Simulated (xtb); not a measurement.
# C4H10B− (SMILES C[BH-]1CCC1) at GFN0-xTB

Aim: the energy change on altering one bond length of C4H10B− at GFN0-xTB, from 2 runs. 

Program for the calculation: xtb 6.7.1.

3 further runs of the same task are left out: 3 set aside as unsound or not needed.

### Step 1. The molecule

C4H10B− has 15 atoms, charge -1, and is taken as a singlet. As SMILES, `C[BH-]1CCC1`. Geometry: relaxed at GFN2-xTB.

Bond lengths: C1–B2 1.643 Å, B2–C3 1.660 Å, C3–C4 1.536 Å, B2–C5 1.661 Å, C4–C5 1.536 Å, C1–H6 1.094 Å, C1–H7 1.093 Å, C1–H8 1.095 Å, B2–H9 1.218 Å, C3–H10 1.097 Å, C3–H11 1.098 Å, C4–H12 1.100 Å, C4–H13 1.099 Å, C5–H14 1.097 Å, C5–H15 1.097 Å. Some angles: C1–B2–C3 114.0°, C1–B2–C5 114.0°, C3–B2–C5 86.3°, B2–C3–C4 89.2°, C3–C4–C5 95.4°, B2–C5–C4 89.2°, C1–B2–H9 111.1°, C3–B2–H9 114.8°, C5–B2–H9 114.8°, B2–C1–H6 112.0°.

### Step 2. Energy and forces at GFN0-xTB

Input file xcontrol:

```
$chrg -1
$spin 0
$end
```

Input file coord:

```
$coord
     -2.326441832027      2.306108378926      1.490993912330  c
     -1.011343627377     -0.467688318584      1.024439429421  b
      2.123957677773     -0.428344220669      1.140619791563  c
      2.195105866365     -1.092469569907     -1.683708182519  c
     -0.686480809293     -1.233102988102     -2.001635705726  c
     -2.147012336494      2.929925869926      3.454721711996  h
     -1.478786281565      3.778942023198      0.318267673909  h
     -4.349204675826      2.289724453425      1.057793095521  h
     -2.005679719633     -2.083857689409      2.327103236170  h
      3.057954814869      1.377005632492      1.549821086589  h
      3.072052171759     -1.859622787460      2.304672187071  h
      3.173152519427     -2.878185168634     -2.101413245106  h
      3.087113288972      0.371331183489     -2.856491112723  h
     -1.388608550898      0.105295539664     -3.421519223986  h
     -1.315759608793     -3.115081235617     -2.603664654509  h
$end
```

Run with:

```console
$ xtb coord --grad -I xcontrol --gfn0 -P 1 > out.txt 2> xtb.err
```

Standard output:

```text
* xtb version 6.7.1
[...]
[WARNING] Please study the warnings concerning your input carefully
-1- prog_main_parseArguments: The use of '--gfn0' is discouraged, please use '--gfn 0' next time
########################################################################
[...]
          :  # basis functions                  40          :
[...]
          :  # electrons                        30          :
[...]
 Zeroth order Hamiltonian       ...        0 min,  0.000 sec ( 10.834%)
[...]
         ::                     SUMMARY                     ::
         :::::::::::::::::::::::::::::::::::::::::::::::::::::
         :: total energy             -16.786470499443 Eh    ::
         :: gradient norm              0.029654829200 Eh/a0 ::
         :: HOMO-LUMO gap              7.529352887130 eV    ::
         ::.................................................::
         :: H0 energy                -15.843311945386 Eh    ::
         :: repulsion energy           0.222077219374 Eh    ::
         :: electrostat energy        -1.121912627138 Eh    ::
         :: -> Gsolv                   0.000000000000 Eh    ::
         ::    -> Gsasa                0.000000000000 Eh    ::
         ::    -> Gshift               0.000000000000 Eh    ::
         :: dispersion energy         -0.004640228723 Eh    ::
         :: short-range corr.         -0.038682917570 Eh    ::
         :: add. restraining           0.000000000000 Eh    ::
         :: total charge              -1.000000000000 e     ::
         :::::::::::::::::::::::::::::::::::::::::::::::::::::
[...]
        15        2.0000           -0.4270168             -11.6197 (HOMO)
        16                         -0.1503181              -4.0904 (LUMO)
[...]
     #   Z          covCN         q      C6AA      α(0)
     1   6 c        3.660    -0.264    29.230     7.844
     2   5 b        3.683    -0.141    38.140     9.886
     3   6 c        3.778    -0.088    24.841     7.187
     4   6 c        3.909    -0.124    25.553     7.274
     5   6 c        3.778    -0.088    24.844     7.187
     6   1 h        0.924    -0.016     3.349     2.862
     7   1 h        0.924     0.010     2.889     2.658
     8   1 h        0.924    -0.016     3.358     2.866
     9   1 h        0.916    -0.020     3.431     2.897
    10   1 h        0.924    -0.032     3.686     3.002
    11   1 h        0.924    -0.051     4.119     3.174
    12   1 h        0.923    -0.047     4.012     3.132
    13   1 h        0.923    -0.039     3.837     3.063
    14   1 h        0.924    -0.032     3.685     3.002
[...]
     #   Z sym  total        # sym  WBO       # sym  WBO       # sym  WBO
 ---------------------------------------------------------------------------
     1   6 c    3.841 --     7 h    0.984     8 h    0.983     6 h    0.983
                             2 b    0.881
     2   5 b    3.431 --     1 c    0.881     9 h    0.854     3 c    0.842
                             5 c    0.842
     3   6 c    3.838 --     4 c    1.017    11 h    0.984    10 h    0.982
                             2 b    0.842
     4   6 c    3.990 --     3 c    1.017     5 c    1.017    13 h    0.979
                            12 h    0.979
     5   6 c    3.838 --     4 c    1.017    15 h    0.984    14 h    0.982
                             2 b    0.842
     6   1 h    0.987 --     1 c    0.983
     7   1 h    0.985 --     1 c    0.984
     8   1 h    0.987 --     1 c    0.983
[...]
          | TOTAL ENERGY              -16.786470499443 Eh   |
          | GRADIENT NORM               0.029654829200 Eh/α |
          | HOMO-LUMO GAP               7.529352887130 eV   |
           -------------------------------------------------
[...]
```

Standard error:

```text
normal termination of xtb
```

Wall time 0.042 s (1 thread of Intel Xeon Platinum 8259CL at 2.50GHz (Skylake/Cascade Lake), shared host).

### Step 3. The distorted shape

Input file struc.tmol:

```
$coord
     -1.133213954880      4.245551308164     -0.072234781114  c
      0.181884249769      1.471754610655     -0.538789264023  b
      3.317185554919      1.511098708570     -0.422608901881  c
      3.388333743512      0.846973359331     -3.246936875963  c
      0.506747067854      0.706339941136     -3.564864399170  c
     -0.953784459347      4.869368799165      1.891493018552  h
     -0.285558404418      5.718384952436     -1.244961019534  h
     -3.155976798680      4.229167382664     -0.505435597923  h
     -2.005679719633     -2.083857689409      2.327103236170  h
      4.251182692016      3.316448561731     -0.013407606854  h
      4.265280048905      0.079820141778      0.741443493628  h
      4.366380396573     -0.938742239395     -3.664641938550  h
      4.280341166119      2.310774112728     -4.419719806167  h
     -0.195380673751      2.044738468903     -4.984747917430  h
     -0.122531731647     -1.175638306378     -4.166893347953  h
$end
```

Run with:

```console
$ xtb struc.tmol --grad --gfn 0 --chrg -1 > xtb.out
```

Standard output (excerpt; [...] marks lines left out):

```text
* xtb version 6.7.1
[...]
          :  # basis functions                  40          :
[...]
          :  # electrons                        30          :
[...]
 Zeroth order Hamiltonian       ...        0 min,  0.001 sec ( 13.201%)
[...]
         ::                     SUMMARY                     ::
         :::::::::::::::::::::::::::::::::::::::::::::::::::::
         :: total energy             -16.726141411223 Eh    ::
         :: gradient norm              0.092104684122 Eh/a0 ::
         :: HOMO-LUMO gap              4.035912942791 eV    ::
         ::.................................................::
         :: H0 energy                -15.766265247236 Eh    ::
         :: repulsion energy           0.211926745375 Eh    ::
         :: electrostat energy        -1.129128788040 Eh    ::
         :: -> Gsolv                   0.000000000000 Eh    ::
         ::    -> Gsasa                0.000000000000 Eh    ::
         ::    -> Gshift               0.000000000000 Eh    ::
         :: dispersion energy         -0.004822246059 Eh    ::
         :: short-range corr.         -0.037851875263 Eh    ::
         :: add. restraining           0.000000000000 Eh    ::
         :: total charge              -1.000000000000 e     ::
         :::::::::::::::::::::::::::::::::::::::::::::::::::::
[...]
        15        2.0000           -0.4278428             -11.6422 (HOMO)
        16                         -0.2795258              -7.6063 (LUMO)
[...]
          | TOTAL ENERGY              -16.726141411223 Eh   |
          | GRADIENT NORM               0.092104684122 Eh/α |
          | HOMO-LUMO GAP               4.035912942791 eV   |
           -------------------------------------------------
[...]
```

Standard error:

```text
normal termination of xtb
```

Run time: 0.043 s. Hardware: 1 thread of Intel Xeon Platinum 8259CL at 2.50GHz (Skylake/Cascade Lake), shared host.

### Step 4. What came out

Level: GFN0-xTB.

| quantity | value |
| --- | --- |
| first shape: total energy | -16.78647 Eh |
| first shape: HOMO energy | -11.62 eV |
| first shape: LUMO energy | -4.09 eV |
| first shape: HOMO–LUMO gap | 7.53 eV |
| first shape: dispersion energy | -12.18 kJ/mol |
| first shape: largest force on an atom | 0.838 eV/Å |
| first shape: mean polarisability (D4 model) | 69.2 bohr³ |
| distorted shape: total energy | -16.72614 Eh |
| distorted shape: HOMO energy | -11.64 eV |
| distorted shape: LUMO energy | -7.61 eV |
| distorted shape: HOMO–LUMO gap | 4.04 eV |
| distorted shape: dispersion energy | -12.66 kJ/mol |
| distorted shape: largest force on an atom | 3.978 eV/Å |
| distorted shape: mean polarisability (D4 model) | 74.0 bohr³ |
| energy change with the B2–H9 bond stretched from 1.218 to 2.680 Å | 1.642 eV |

What this shows: With the B2–H9 bond stretched from 1.218 to 2.680 Å the energy rises by 1.64 eV (158 kJ/mol). The first shape isn't relaxed at this level, so the change isn't measured from a minimum. The largest force (first shape) is 0.84 eV/Å: the shape isn't a stationary point for this species at this level.
